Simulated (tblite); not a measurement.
# C2H7GaO (SMILES CC[O][GaH2]) at GFN2-xTB

Aim: energy and gradient of C2H7GaO. The job is set up through a Python script.

Program for the calculation: tblite 0.8.0.

21 further runs of the same task are left out: 21 set aside as unsound or not needed.

## Step 1: The system as given

The species is C2H7GaO (11 atoms), meant as a singlet with charge 0. As SMILES, `CC[O][GaH2]`. The C2–H9 distance was set to 2.416 Å, away from the relaxed value. At this shape a bond of the SMILES string is far longer than usual.

Bond lengths: C1–C2 1.512 Å, C2–O3 1.403 Å, O3–Ga4 1.780 Å, C1–H5 1.093 Å, C1–H6 1.094 Å, C1–H7 1.094 Å, C2–H8 1.098 Å, Ga4–H10 1.561 Å, Ga4–H11 1.557 Å. Some angles: C1–C2–O3 115.5°, C2–O3–Ga4 131.5°, C1–C2–H8 109.3°, O3–C2–H8 108.0°, C2–C1–H5 110.0°, C2–C1–H6 111.5°, C2–C1–H7 111.5°, O3–Ga4–H10 120.8°, O3–Ga4–H11 111.0°, H5–C1–H6 107.9°.

## Step 2: Energy and gradient at GFN2-xTB

The input, calc.py:

```python
"""GFN2-xTB energy and gradient"""
import json
import numpy as np
from tblite.interface import Calculator

symbols = ["C", "C", "O", "Ga", "H", "H", "H", "H", "H", "H", "H"]
numbers = np.array([6, 6, 8, 31, 1, 1, 1, 1, 1, 1, 1])
positions = np.array([
    [0.852262, 1.346478, 0.679972],
    [0.249162, 0.016078, 1.072072],
    [0.987462, -1.116322, 0.697572],
    [2.532562, -1.281922, -0.170328],
    [0.206062, 2.162078, 1.014672],
    [1.836662, 1.489478, 1.134572],
    [0.965562, 1.430878, -0.404528],
    [0.113062, -0.013322, 2.161372],
    [-1.955000, -0.177300, 0.102100],
    [3.312562, -0.021122, -0.660028],
    [2.922262, -2.780222, -0.336728],
]) / 0.52917721  # angstrom to bohr

xtb = Calculator("GFN2-xTB", numbers, positions, charge=0, uhf=0)
xtb.set("verbosity", 0)
xtb.set("accuracy", 0.1)
sp = xtb.singlepoint()

print(f"total energy: {sp.get('energy') * 2625.4996:.8f} kJ/mol")
eps = np.atleast_2d(sp.get("orbital-energies")) * 27.211386
occ = np.atleast_2d(sp.get("orbital-occupations"))
filled = occ.sum(axis=0) if eps.shape[0] == 1 else occ[0]
homo = np.nonzero(filled > 0.5)[0].max()
print(f"HOMO {eps[0, homo]:.4f} eV")
if homo + 1 < eps.shape[1]:
    print(f"LUMO {eps[0, homo + 1]:.4f} eV, gap {eps[0, homo + 1] - eps[0, homo]:.4f} eV")
mu = sp.get("dipole") * 2.541746
print(f"Dipole moment: {np.linalg.norm(mu):.4f} D, components " + " ".join(f"{c:.4f}" for c in mu))
q = sp.get("charges")
g = sp.get("gradient")
print("atom     charge      dE/dx        dE/dy        dE/dz   (Eh/bohr)")
for i, s in enumerate(symbols):
    print(f"{s:<2}{i + 1:<3} {q[i]:9.4f} {g[i, 0]:12.7f} {g[i, 1]:12.7f} {g[i, 2]:12.7f}")
print(f"gradient norm {np.linalg.norm(g):.6f} Eh/bohr")
out = {k: np.asarray(sp.get(k)).tolist() for k in ("energy", "gradient", "charges", "dipole", "orbital-energies", "orbital-occupations")}
out.update(symbols=symbols, positions=(positions * 0.529177210903).tolist())
json.dump(out, open("results.json", "w"))
```

Run with:

```console
$ python calc.py
```

Log:

```text
total energy: -34083.45609198 kJ/mol
HOMO -9.8248 eV
LUMO -8.5179 eV, gap 1.3069 eV
Dipole moment: 3.5118 D, components 3.1847 1.4545 0.2737
atom     charge      dE/dx        dE/dy        dE/dz   (Eh/bohr)
C 1     -0.1130    0.0164657   -0.0010392    0.0091578
C 2      0.1220   -0.0173048    0.0202426    0.0017569
O 3     -0.3101    0.0169117   -0.0295680    0.0009952
Ga4      0.2113    0.0053326    0.0022237   -0.0012702
H 5      0.0684   -0.0005923    0.0028602    0.0002875
H 6      0.0811   -0.0007035    0.0049981   -0.0022706
H 7      0.0792   -0.0003884    0.0021356    0.0004649
H 8      0.0658    0.0156304    0.0037645    0.0071957
H 9     -0.1630   -0.0356078   -0.0038578   -0.0158116
H 10    -0.0329   -0.0009420    0.0021467    0.0001616
H 11    -0.0088    0.0011983   -0.0039064   -0.0006673
gradient norm 0.064611 Eh/bohr
```

Wall time 0.4 s (1 thread of Intel Xeon at 2.50GHz (Skylake/Cascade Lake), shared host).

## Step 3: Results

At GFN2-xTB:

| quantity | value |
| --- | --- |
| total energy | -12.98170 Eh |
| dipole moment | 3.51 D |
| HOMO energy | -9.82 eV |
| LUMO energy | -8.52 eV |
| HOMO–LUMO gap | 1.31 eV |
| largest force on an atom | 2.013 eV/Å |
